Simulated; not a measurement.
# MnMoSe2F2: a trial structure relaxed, part 2 of 3

The task: take a trial cell of MnMoSe2F2 to zero force and stress.

DFT PBE+D3(BJ), scalar-relativistic, plane waves, PAW.

## Step 3: A loose first relaxation

input.yaml, as its differences from that of step 2:

```diff
@@ -30 +30,6 @@
   spin_polarized: true
+relax:
+  adjacent_minimum: "off"
+  f_tol: 0.04
+  max_steps: 70
+  cell: { stress_2d_tol: 0.16 }
```

Command:

```console
$ dft run input.yaml --threads 1 --pin off --max-ram 2560MiB --backend cpu --events-out ev --progress --plain --runs-dir out
```

The log of the run:

```text
Warning: crystal.periodic: the lattice vector that does not repeat stood 0.000° off the slab's normal, 23.000 Å along it as the deck builds it. The run solves the slab on a vector along the normal, 41.053 Å long, with every atom where it was (on the deck's vector they left 14.37 Å outside them, and the widest stretch free of ions among them is 2.84 Å). A fractional position that the run reports is one of the run's cell, which starts as this one, and not of the deck's: it goes into a deck with that cell's vectors. The slab on that cell runs as it stands in a deck that lists each atom with its symbol and moment, types crystal.periodic and leaves out crystal.checkpoint, crystal.saddle_side, crystal.structure_sha256, crystal.space_group, crystal.setting, crystal.reduce_to_primitive, crystal.supercell, crystal.defects and each atom's wyckoff. Where those keys changed the vectors of the plane, lay the indices of each lattice_plane and lattice_line anew on these rows. Along the normal they count this vector already. An outside_sphere can name other atoms there (type this run's as sites). In the order of the run's atom list the slab is: crystal.lattice: [[3.31073395, 0.0, 0.0], [-1.65536696, 2.86717957, 0.0], [0.0, -0.0, 41.05300104]]; position: [0.6666666699999999, 0.33333333, 0.37004791672107196]; position: [0.0, 0.0, 0.21375162881393095]; position: [0.6666666699999999, 0.33333333, 0.25244298047546593]; position: [0.6666666699999999, 0.33333333, 0.175060277152396]; position: [0.33333333, 0.66666667, 0.38519109101408583]; position: [0.6666666699999999, 0.33333333, 0.32150005153435673];
Warning: the atoms were moved onto the symmetric positions of the space group found under crystal.symmetry.tolerance 1.0e-5 (fractional; no operation is sought that the atoms, as they stand in a round, miss by more than twice it, and no atom is moved by as much as it), and the run uses the moved positions. Before a round's move an operation carried an atom to 4.97e-8 Å from where it should land, the largest such distance. Atom 0 (counting from 0) moved farthest, by 1.91e-8 Å; the longest move in fractions of the cell, of whichever atom, is 4.7e-4 of the tolerance, in 1 round. To run the atoms as typed, lower crystal.symmetry.tolerance until the operations that they miss are no longer found, or set crystal.symmetry.detect: false (a key that needs symmetry detection or time reversal refuses this as the deck is read). The cell that the run holds for the slab and the positions used, fractions of it, in the order of the run's atom list, to be typed as slab_cell_height_set says: crystal.lattice: [[3.310733871554496, -8.660253931237794e-9, 0.0], [-1.655366928277248, 2.8671796422659273, 0.0], [0.0, 0.0, 41.05300104]]; position: [0.6666666666666666, 0.3333333333333333, 0.37004791672107196]; position: [-5.551115123125783e-17, -1.8503717008154225e-17, 0.21375162881393095]; position: [0.6666666666666666, 0.3333333333333333, 0.25244298047546593]; position: [0.6666666666666666, 0.3333333333333333, 0.175060277152396]; position: [0.3333333333333333, 0.6666666666666666, 0.38519109101408583]; position: [0.6666666666666666, 0.3333333333333333, 0.32150005153435673]; The lattice was moved too: crystal.lattice misses the space group found at crystal.symmetry.tolerance 1.0e-5 in a digit that the deck types, which is why this is a warning: making the lattice exact moves one of its numbers by a whole unit of that number's last typed decimal, or more. The operation that it misses by the most changes a squared length by the fraction 8.73e-8. The run uses the lattice that is a stretch of the typed one, with no rotation, onto the one that keeps every operation to a double's rounding (on a very oblique basis the stretch itself rounds by more); the deck's lattice vector that moved farthest moved by 7.89e-8 Å. To run the lattice as typed, set crystal.symmetry.tolerance under 1.04e-8, the least fraction by which an operation that the lattice misses changes a squared length (the same key also sets how far an atom may lie from its image, so lowering it can lose operations that the atoms keep only within it), or set crystal.symmetry.detect: false, as for the atoms. crystal.lattice made exact, in Å and degrees: [[3.310733871554496, -8.660253931237794e-9, 0.0], [-1.655366928277248, 2.8671796422659273, 0.0], [0.0, 0.0, 41.05300104]]. It is of the cell that the run set for the slab: pasted over the deck's crystal.lattice together with the atoms' positions on it (this notice's atoms.positions_frac where the atoms moved, else slab_cell_height_set's deck.positions_frac) it runs the same cell (given as lengths and angles, that cell in the form's own orientation, a rigid turn of the misfit's size from the one run here, for which a checkpoint.post_process_only pass over this run's state can be refused: where this run relaxes nothing, give such a pass this deck's own crystal.lattice, as typed; behind a relaxation, as crystal.lattice, the state's own cell, identity.cell in its checkpoint.json), and a matrix so pasted ends this notice, except on a very skew basis of the lattice, where the rounding of the pasted numbers themselves can read as a misfit: the cell is then moved again, and that move is told again. The lattice as run is in this notice's lattice.as_run_ang field (Run.prep()["deck_notices"] in Python, the deck_notice line of an events file, deck_notices of dft run --dry-run=json, or deck_notices in record.json in the deck's checkpoint.write directory).
Warning: RAYON_NUM_THREADS=1 ignored (pool sized by the plan → 1); use --threads N
crystal.periodic: the lattice vector that does not repeat stood 0.000° off the slab's normal, 23.000 Å along it as the deck builds it. The run solves the slab on a vector along the normal, 41.053 Å long, with every atom where it was (on the deck's vector they left 14.37 Å outside them, and the widest stretch free of ions among them is 2.84 Å). A fractional position that the run reports is one of the run's cell, which starts as this one, and not of the deck's: it goes into a deck with that cell's vectors. The slab on that cell runs as it stands in a deck that lists each atom with its symbol and moment, types crystal.periodic and leaves out crystal.checkpoint, crystal.saddle_side, crystal.structure_sha256, crystal.space_group, crystal.setting, crystal.reduce_to_primitive, crystal.supercell, crystal.defects and each atom's wyckoff. Where those keys changed the vectors of the plane, lay the indices of each lattice_plane and lattice_line anew on these rows. Along the normal they count this vector already. An outside_sphere can name other atoms there (type this run's as sites). In the order of the run's atom list the slab is: crystal.lattice: [[3.31073395, 0.0, 0.0], [-1.65536696, 2.86717957, 0.0], [0.0, -0.0, 41.05300104]]; position: [0.6666666699999999, 0.33333333, 0.37004791672107196]; position: [0.0, 0.0, 0.21375162881393095]; position: [0.6666666699999999, 0.33333333, 0.25244298047546593]; position: [0.6666666699999999, 0.33333333, 0.175060277152396]; position: [0.33333333, 0.66666667, 0.38519109101408583]; position: [0.6666666699999999, 0.33333333, 0.32150005153435673];
Engine: dft, x86_64-unknown-linux-gnu
[... 4 set-up lines as earlier in the session ...]
Pseudopotential: F, paw, valence charge 7, recommended cutoff 420 eV (normal), F.paw
Functional definition: PBE
  parameter kappa = 0.804
  parameter beta = 0.06672455060314922
  exchange = pbe_x(kappa = kappa, mu = beta*pi^2/3)
  correlation = pbe_c(beta = beta)
Crystal: 6 atoms, lattice volume = 389.694 Å³
Basis set: ecut = 420 eV, 7769 PW (Γ), exchange–correlation on 48×48×576 points (8 copies of the dense FFT grid, shifted against one another)
Bands: 48, of which v1, the nominal top of the filled ones, is band 38 counted from 1 (37 counted from 0)
Symmetry: 6 space group operations
Space group: P3m1 (ITA 156), of the structure as read, at distance tolerance 7.3e-5 Å
Magnetic group: BNS 156.49 (UNI 1279), of the structure as read, at distance tolerance 7.3e-5 Å
k-points: 7 of 36 (time reversal used)
Non-local potential: Mn, projectors of the file, l = 0: 3, l = 1: 2, l = 2: 3, l = 3: 1
Non-local potential: Mo, projectors of the file, l = 0: 3, l = 1: 2, l = 2: 2, l = 3: 1
Non-local potential: Se, projectors of the file, l = 0: 2, l = 1: 2, l = 2: 3, l = 3: 1
Non-local potential: F, projectors of the file, l = 0: 2, l = 1: 2, l = 2: 1
PAW form: soft (Blöchl's): semilocal exchange-correlation on the pseudo side does not see the compensation charge
PAW one-centre angular grid: Mn, 590 points (default); XC on 64 Gauss nodes
PAW one-centre angular grid: Mo, 590 points (default); XC on 64 Gauss nodes
PAW one-centre angular grid: Se, 590 points (default); XC on 64 Gauss nodes
PAW one-centre angular grid: F, 110 points (default); XC on 64 Gauss nodes
Starting moments: Σ|m| = 5 μB on 2 of 6 sites
Initial wavefunctions: pseudopotential atomic-orbital guess
Functional: x = pbe(κ = 0.804, μ = 0.2195149727645171), c = pbe(β = 0.06672455060314922)
SCF iter   1: F=—  HF=-21414.793327 eV  |F-HF|=—  |Δ(HF+E_count)|=         —  Δρ=3.63e-2 (↑2.26e-2 ↓3.63e-2)  dr2=1.17e1  dr2_m=1.31e0  M=-5.000 μB ∫|m|=5.202 μB  β_m=0.30  ethr=3.10e-3  ⟨swp⟩=14.9  Hψ=4124  notcnv=0
preconditioner: auto → Resta (q_TF=auto, 2.073 Å⁻¹)  ε∞=2.4  [insulator: Δε(μ)=0.170 eV  Ē_g=9.366 eV  σ=0.100 eV  W_gap=0.77  n_scr=26 (ndim 8)  ℏωp=11.1 eV  f_vac=0.706  D(μ)=1.53/eV (n_scr^D=10)  ε∞_Penn≈2.4  vacuum switching on, ρ_ref=6.4e-3 e/Å³]
spin=Collinear: Resta preconditioning applied to the charge; magnetization (m = ρ↑ − ρ↓) channel mixes plain (no charge-response kernel on spin).
SCF iter   2: F=—  HF=-21412.596480 eV  |F-HF|=—  |Δ(HF+E_count)|=    2.20e0  Δρ=1.74e-2 (↑1.33e-2 ↓1.74e-2)  dr2=2.52e0  dr2_m=5.92e-1  M=-5.000 μB ∫|m|=5.229 μB  β_m=0.30  ethr=3.10e-3  ⟨swp⟩=3.6  Hψ=1481  notcnv=0  defer=48
SCF iter   3: F=—  HF=-21413.019945 eV  |F-HF|=—  |Δ(HF+E_count)|=   4.23e-1  Δρ=2.38e-2 (↑2.38e-2 ↓1.55e-2)  dr2=6.42e1  dr2_m=2.65e-1  M=-4.452 μB ∫|m|=4.537 μB  β_m=0.30  ethr=3.10e-3  ⟨swp⟩=2.6  Hψ=943  notcnv=0  defer=62
SCF iter   4: F=—  HF=-21412.677503 eV  |F-HF|=—  |Δ(HF+E_count)|=   3.42e-1  Δρ=1.35e-2 (↑1.35e-2 ↓9.30e-3)  dr2=3.50e0  dr2_m=3.74e-1  M=-5.000 μB ∫|m|=5.185 μB  β_m=0.30  ethr=3.10e-3  ⟨swp⟩=2.5  Hψ=974  notcnv=0  defer=47
SCF iter   5: F=—  HF=-21412.784672 eV  |F-HF|=—  |Δ(HF+E_count)|=   1.07e-1  Δρ=1.12e-2 (↑1.12e-2 ↓3.55e-3)  dr2=3.83e0  dr2_m=1.28e-1  M=-4.999 μB ∫|m|=5.136 μB  β_m=0.30  ethr=3.10e-3  ⟨swp⟩=2.6  Hψ=1052  notcnv=0  defer=48
SCF iter   6: F=—  HF=-21412.708802 eV  |F-HF|=—  |Δ(HF+E_count)|=   7.59e-2  Δρ=8.56e-3 (↑8.56e-3 ↓2.79e-3)  dr2=2.30e0  dr2_m=9.50e-2  M=-5.000 μB ∫|m|=5.125 μB  β_m=0.30  ethr=3.10e-3  ⟨swp⟩=2.0  Hψ=759  notcnv=0  defer=48
SCF iter   7: F=—  HF=-21412.561725 eV  |F-HF|=—  |Δ(HF+E_count)|=   1.47e-1  Δρ=5.95e-3 (↑5.95e-3 ↓2.13e-3)  dr2=1.34e0  dr2_m=5.48e-2  M=-5.000 μB ∫|m|=5.112 μB  β_m=0.30  ethr=3.06e-3  ⟨swp⟩=2.4  Hψ=851  notcnv=0  defer=40
SCF iter   8: F=—  HF=-21412.512381 eV  |F-HF|=—  |Δ(HF+E_count)|=   4.93e-2  Δρ=4.64e-3 (↑4.64e-3 ↓1.49e-3)  dr2=8.36e-1  dr2_m=2.80e-2  M=-5.006 μB ∫|m|=5.108 μB  β_m=0.30  ethr=1.79e-3  ⟨swp⟩=2.0  Hψ=868  notcnv=0  defer=37
Mixer restart at iter 8: flushing history
spin-set hold released at iteration 8 (site moments contracting): the magnetisation degrees of freedom join the quasi-Newton model from the next iteration; the mixer history was flushed
SCF iter   9: F=—  HF=-21412.897598 eV  |F-HF|=—  |Δ(HF+E_count)|=   3.85e-1  Δρ=2.26e-2 (↑2.26e-2 ↓7.75e-3)  dr2=5.64e1  dr2_m=3.65e-1  M=-4.362 μB ∫|m|=4.406 μB  β_m=0.08  ethr=1.11e-3  ⟨swp⟩=3.3  Hψ=1233  notcnv=0  defer=44  recentre
SCF iter  10: F=—  HF=-21412.504284 eV  |F-HF|=—  |Δ(HF+E_count)|=   3.93e-1  Δρ=4.32e-3 (↑4.32e-3 ↓1.47e-3)  dr2=7.04e-1  dr2_m=2.57e-2  M=-5.006 μB ∫|m|=5.105 μB  β_m=0.02  ethr=1.11e-3  ⟨swp⟩=3.0  Hψ=973  notcnv=0  defer=40
SCF iter  11: F=—  HF=-21412.487821 eV  |F-HF|=—  |Δ(HF+E_count)|=   1.65e-2  Δρ=4.07e-3 (↑4.07e-3 ↓1.55e-3)  dr2=4.95e-1  dr2_m=2.41e-2  M=-5.008 μB ∫|m|=5.109 μB  β_m=0.01  ethr=9.39e-4  ⟨swp⟩=1.4  Hψ=817  notcnv=0  defer=41
SCF iter  12: F=—  HF=-21412.470605 eV  |F-HF|=—  |Δ(HF+E_count)|=   1.72e-2  Δρ=3.51e-3 (↑3.51e-3 ↓1.64e-3)  dr2=1.92e-1  dr2_m=2.06e-2  M=-5.014 μB ∫|m|=5.121 μB  β_m=0.07  ethr=6.60e-4  ⟨swp⟩=1.4  Hψ=671  notcnv=0  defer=41
SCF iter  13: F=—  HF=-21412.508404 eV  |F-HF|=—  |Δ(HF+E_count)|=   3.78e-2  Δρ=4.25e-3 (↑4.25e-3 ↓2.61e-3)  dr2=3.02e0  dr2_m=1.29e-2  M=-4.917 μB ∫|m|=5.005 μB  β_m=0.04  ethr=2.56e-4  ⟨swp⟩=2.1  Hψ=907  notcnv=0  defer=42  recentre
SCF iter  14: F=—  HF=-21412.474514 eV  |F-HF|=—  |Δ(HF+E_count)|=   3.39e-2  Δρ=2.50e-3 (↑2.50e-3 ↓8.32e-4)  dr2=2.32e-1  dr2_m=9.18e-3  M=-5.009 μB ∫|m|=5.104 μB  β_m=0.09  ethr=2.56e-4  ⟨swp⟩=2.1  Hψ=732  notcnv=0  defer=42
SCF iter  15: F=—  HF=-21412.470025 eV  |F-HF|=—  |Δ(HF+E_count)|=   4.49e-3  Δρ=8.75e-4 (↑5.56e-4 ↓8.75e-4)  dr2=5.59e-2  dr2_m=1.33e-3  M=-4.986 μB ∫|m|=5.109 μB  β_m=0.13  ethr=2.56e-4  ⟨swp⟩=1.9  Hψ=837  notcnv=0  defer=40
SCF iter  16: F=—  HF=-21412.469540 eV  |F-HF|=—  |Δ(HF+E_count)|=   4.85e-4  Δρ=4.78e-4 (↑4.78e-4 ↓3.98e-4)  dr2=1.24e-2  dr2_m=4.64e-4  M=-4.995 μB ∫|m|=5.109 μB  β_m=0.18  ethr=7.45e-5  ⟨swp⟩=1.4  Hψ=674  notcnv=0  defer=40
SCF iter  17: F=—  HF=-21412.469523 eV  |F-HF|=—  |Δ(HF+E_count)|=   1.63e-5  Δρ=4.00e-4 (↑2.20e-4 ↓4.00e-4)  dr2=1.77e-3  dr2_m=2.49e-4  M=-4.991 μB ∫|m|=5.114 μB  β_m=0.52  ethr=1.65e-5  ⟨swp⟩=1.6  Hψ=718  notcnv=0  defer=40
SCF iter  18: F=—  HF=-21412.470248 eV  |F-HF|=—  |Δ(HF+E_count)|=   7.24e-4  Δρ=2.95e-4 (↑2.16e-4 ↓2.95e-4)  dr2=1.03e-2  dr2_m=9.70e-5  M=-4.990 μB ∫|m|=5.131 μB  β_m=0.40  ethr=2.36e-6  ⟨swp⟩=2.5  Hψ=995  notcnv=0  defer=40  recentre
SCF iter  19: F=—  HF=-21412.469822 eV  |F-HF|=—  |Δ(HF+E_count)|=   4.26e-4  Δρ=1.33e-4 (↑1.14e-4 ↓1.33e-4)  dr2=3.42e-4  dr2_m=1.12e-5  M=-4.996 μB ∫|m|=5.128 μB  β_m=0.34  ethr=2.36e-6  ⟨swp⟩=2.4  Hψ=797  notcnv=0  defer=40
SCF iter  20: F=—  HF=-21412.469824 eV  |F-HF|=—  |Δ(HF+E_count)|=   2.21e-6  Δρ=1.54e-4 (↑1.54e-4 ↓9.96e-5)  dr2=1.40e-3  dr2_m=1.03e-5  M=-4.997 μB ∫|m|=5.127 μB  β_m=0.56  ethr=4.56e-7  ⟨swp⟩=2.4  Hψ=852  notcnv=0  defer=40  recentre
SCF iter  21: F=—  HF=-21412.469815 eV  |F-HF|=—  |Δ(HF+E_count)|=   9.42e-6  Δρ=1.11e-4 (↑1.11e-4 ↓8.59e-5)  dr2=9.78e-4  dr2_m=7.59e-6  M=-4.992 μB ∫|m|=5.128 μB  β_m=0.46  ethr=4.56e-7  ⟨swp⟩=2.8  Hψ=1056  notcnv=0  defer=40
SCF iter  22: F=—  HF=-21412.469787 eV  |F-HF|=—  |Δ(HF+E_count)|=   2.81e-5  Δρ=3.31e-5 (↑3.31e-5 ↓3.04e-5)  dr2=1.00e-4  dr2_m=1.40e-6  M=-4.994 μB ∫|m|=5.129 μB  β_m=0.56  ethr=4.56e-7  ⟨swp⟩=1.8  Hψ=787  notcnv=0  defer=40
SCF iter  23: F=—  HF=-21412.469790 eV  |F-HF|=—  |Δ(HF+E_count)|=   2.92e-6  Δρ=1.34e-5 (↑1.34e-5 ↓8.29e-6)  dr2=5.47e-6  dr2_m=1.79e-7  M=-4.994 μB ∫|m|=5.130 μB  β_m=0.50  ethr=1.34e-7  ⟨swp⟩=2.0  Hψ=793  notcnv=0  defer=40
SCF iter  24: F=—  HF=-21412.469484 eV  |F-HF|=—  |Δ(HF+E_count)|=   3.06e-4  Δρ=6.94e-6 (↑6.34e-6 ↓6.94e-6)  dr2=1.54e-7  dr2_m=6.71e-8  M=-4.994 μB ∫|m|=5.130 μB  β_m=0.51  ethr=7.29e-9  ⟨swp⟩=3.1  Hψ=1356  notcnv=0  defer=40
iter 25 did not close the SCF: its close was put off until two iterations running show no level that it waits for move by more than its bar (scf_convergence_deferred on its scf_iter line)
SCF iter  25: F=-21412.469484 eV  HF=-21412.469484 eV  |F-HF|=1.21e-8  |Δ(HF+E_count)|=   6.91e-8  Δρ=2.92e-6 (↑2.92e-6 ↓2.60e-6)  dr2=5.53e-8  dr2_m=1.33e-8  M=-4.994 μB ∫|m|=5.130 μB  β_m=0.57  ethr=1.33e-10  ⟨swp⟩=23.2  Hψ=4416  notcnv=0
SCF iter  26: F=—  HF=-21412.469484 eV  |F-HF|=—  |Δ(HF+E_count)|=   5.87e-8  Δρ=3.01e-6 (↑1.95e-6 ↓3.01e-6)  dr2=1.24e-6  dr2_m=4.50e-9  M=-4.994 μB ∫|m|=5.131 μB  β_m=0.40  ethr=7.37e-11  ⟨swp⟩=2.0  Hψ=909  notcnv=0  recentre
SCF iter  27: F=—  HF=-21412.469484 eV  |F-HF|=—  |Δ(HF+E_count)|=   1.73e-8  Δρ=2.58e-6 (↑2.58e-6 ↓1.29e-6)  dr2=6.83e-7  dr2_m=8.18e-9  M=-4.994 μB ∫|m|=5.131 μB  β_m=0.28  ethr=7.37e-11  ⟨swp⟩=2.0  Hψ=888  notcnv=0
SCF iter  28: F=-21412.469484 eV  HF=-21412.469484 eV  |F-HF|=1.35e-9  |Δ(HF+E_count)|=   1.24e-8  Δρ=6.46e-7 (↑5.54e-7 ↓6.46e-7)  dr2=2.92e-9  dr2_m=1.02e-9  M=-4.994 μB ∫|m|=5.131 μB  ethr=7.37e-11  ⟨swp⟩=6.8  Hψ=2422  notcnv=0
SCF 1 converged in 28 iterations: F = -21412.469484 eV  dr2 = 2.92e-9
relax step   1: F+E_penalty+E_count = -21412.46948417 eV  Δ(F+E_penalty+E_count) = +0.000e0 eV  max|allowed force component| = 3.540e0 eV/Å  Δτ_max = 0.0000 Å  P = +7.508 N/m  Ω = 389.694 Å³  fix = [c, alpha, beta]  reactions: c +0.000 N/m  (28 SCF iters, dr2 threshold 1.00e-7 eV, accepted)
[... 22 lines left out ...]
relax step   2: F+E_penalty+E_count = -21412.83793710 eV  Δ(F+E_penalty+E_count) = -3.685e-1 eV  max|allowed force component| = 2.115e0 eV/Å  Δτ_max = 0.1802 Å  P = +0.165 N/m  Ω = 393.099 Å³  energy of the carried Pulay correction = -1.492e-3 eV  fix = [c, alpha, beta]  reactions: c +0.000 N/m  (11 SCF iters, dr2 threshold 6.00e-7 eV, accepted)
[... 63 lines left out ...]
relax step   5: F+E_penalty+E_count = -21413.09292875 eV  Δ(F+E_penalty+E_count) = -1.960e-2 eV  max|allowed force component| = 6.026e-2 eV/Å  Δτ_max = 0.0474 Å  P = +0.015 N/m  Ω = 387.688 Å³  energy of the carried Pulay correction = +8.858e-4 eV  fix = [c, alpha, beta]  reactions: c +0.000 N/m  (14 SCF iters, dr2 threshold 6.00e-7 eV, accepted)
[... 31 lines left out ...]
relax step   7: F+E_penalty+E_count = -21413.09218982 eV  Δ(F+E_penalty+E_count) = +8.048e-4 eV  max|allowed force component| = 1.068e-2 eV/Å  Δτ_max = 0.0000 Å  P = -0.021 N/m  Ω = 387.763 Å³  fix = [c, alpha, beta]  reactions: c -0.000 N/m  stress off target by 2.12e-2 N/m on what of the cell is left free  SCF on the basis re-selected at this cell (its energy is not comparable with the rows above)  (9 SCF iters)
[... 1 line left out ...]
SCF converged after 9 iterations
Magnetization: -4.9369 μB (35.0315 up, 39.9685 down)
Absolute magnetization: 4.9604 μB (∫|ρ↑−ρ↓|, with the PAW one-centre terms)
Spin contamination: 0.0337 ħ² per cell (⟨S²⟩ above its minimum at these occupations)
Per-site moments (μB) at R_I (Å): [(-3.5715999449470015, 0.7368390584387626), (0.003366893273129446, 1.045539547087487), (0.002617981777944665, 1.0462782326473814), (-0.00011902369619771393, 1.045539547087487), (-0.1256752877070857, 0.882281818012695), (-0.1457367944231202, 0.7368390584387626)]
Free energy (F): -21413.092190 eV
Harris-Foulkes:  -21413.092190 eV  (|F-HF|=2.04e-10)
Internal energy: -21413.084586 eV  (E = F + TS)
E sigma→0 (E₀):  -21413.088388 eV
Entropy (-TS):   -0.007604 eV (-1.267 meV/atom)
Fermi energy:    -4.455654 eV
--- Per-component energies (eV) ---
  E_band       = -2336.822140
  E_kinetic    = 1388.408568
  E_local      = -355226.930254  (includes V_loc(G=0)·N_el)
  E_nonlocal   = -646.585262
  E_hartree    = 176533.406285
  E_xc         = -661.290528
  E_vxc        = -770.078959  (∫ρ·V_xc dr)
  E_paw        = -8732.580077  (= ΣΔE_a)
  E_vpaw       = -148.451781  (= ΣTr[D̂ρ^β])
  E_aug_tail   = 0.002928  (compensation charges beyond the density's cutoff)
  E_ewald      = 165933.873588
  E_disp       = -1.389834  (pairwise vdW)
  E_smearing   = -0.007604  (= −TS)
  E_closure    = -0.000000  (closes the sum)
  Σ components = -21413.092190   (vs F -21413.092190, Δ=0.00e0)
--- Forces (eV/Å), atoms counted from 1 ---
  atom   1  Mn    -0.00000000    -0.00000000    -0.00851904
  atom   2  Mo     0.00000000     0.00000000    -0.00195995
  atom   3  Se    -0.00000000    -0.00000000    -0.00612578
  atom   4  Se     0.00000000    -0.00000000     0.01068103
  atom   5  F     -0.00000000    -0.00000000     0.00188649
  atom   6  F      0.00000000     0.00000000     0.00404025
  max |Σ_I F_I| component: 3.00e-6 eV/Å
--- 2D stress c σ (N/m, compression-positive) ---
       -0.021174       0.000000      -0.000000
       -0.000000      -0.021174       0.000000
       -0.000000       0.000000      -0.000000
  P = ½ c Tr σ = -0.0212 N/m
--- Band table (eV; the first three rows and the last of 14) ---
[... 4 lines left out ...]
  ° read free of the cell's end (the report's vacuum.weakly_bound_levels)
--- Relaxed structure (6 steps of the walk, 6 accepted, 1 SCFs on fresh bases) ---
  F+E_penalty+E_count = -21413.09218982 eV   max|allowed force component| = 1.068e-2 eV/Å   (the final SCF, on the basis selected at the relaxed cell)
  cell:  # Å, volume = 387.7631 Å³
    - [3.302519949878884, -8.638767864089276e-9, -5.849566316952577e-84]
    - [-1.6512599674580497, 2.8600661774194087, 1.1307486269671487e-83]
    - [-7.253444715603067e-83, 1.2002565710660283e-82, 41.05300104]
  atoms:
    - { symbol: Mn, position: [0.6666666666666665, 0.33333333333333326, 0.3696815815895913] }
    - { symbol: Mo, position: [-5.932514646539332e-17, -1.4689721808578992e-17, 0.20959596377062886] }
    - { symbol: Se, position: [0.6666666666666665, 0.33333333333333326, 0.25034097287049345] }
    - { symbol: Se, position: [0.6666666666666665, 0.33333333333333326, 0.1689171296991238] }
    - { symbol: F, position: [0.3333333333333333, 0.6666666666666666, 0.393288188192808] }
    - { symbol: F, position: [0.6666666666666665, 0.33333333333333326, 0.32617010958866177] }
--- Löwdin populations: 6 sites ---
  site symbol       q [e]    m [muB]
     0     Mn     13.7822    -4.5643
     1     Mo     13.7456     0.0041
     2     Se     15.9674     0.0046
     3     Se     16.0408    -0.0002
     4      F      7.6408    -0.1414
     5      F      7.5189    -0.2005
  spilling = 0.004057 (of n_electrons = 75.000000)
```

It took 2.2 min on 1 thread of Intel Xeon 6975P-C (Granite Rapids), shared host; peak memory 0.78 GiB.

Relaxation path:

| step | energy from step 1 (eV/cell) | largest force component (eV/Å) | area (Å²) |
| --- | --- | --- | --- |
| 1 | 0.0000 | 3.5401 | 9.492 |
| 2 | -0.3685 | 2.1148 | 9.575 |
| 3 | -0.5355 | 1.1377 | 9.859 |
| 4 | -0.6038 | 0.3638 | 9.661 |
| 5 | -0.6234 | 0.0603 | 9.444 |
| 6 | -0.6235 | 0.0107 | 9.445 |
| 7 | -0.6227 | 0.0107 | 9.445 |

Step 1 is the start. The plane-wave basis is chosen anew at step 7, where the geometry repeats and the energy can jump. The program itself set the box along c to 41.1 Å, to cut off the images.

```
                                               before          after
                                 a (Å)          3.311          3.303
                                 b (Å)          3.311          3.303
                                 γ (°)          120.0          120.0
                        area (Å²/atom)           1.58           1.57
thickness between outermost nuclei (Å)           8.63           9.21
                 shortest distance (Å)          1.993          1.786
                           layer group  p3m1 (No. 69)  p3m1 (No. 69)
```

Site by site:

```csv
atom,moment in the atom's sphere (μB),Löwdin electrons
Mn1,-3.57,13.78
Mo2,0.00,13.75
Se3,0.00,15.97
Se4,0.00,16.04
F5,-0.13,7.64
F6,-0.15,7.52
```

The Löwdin counts miss 0.30 of the 75 electrons, which the atomic orbitals do not span, so they are no charges.

(Part 2 of 3 ends here.)
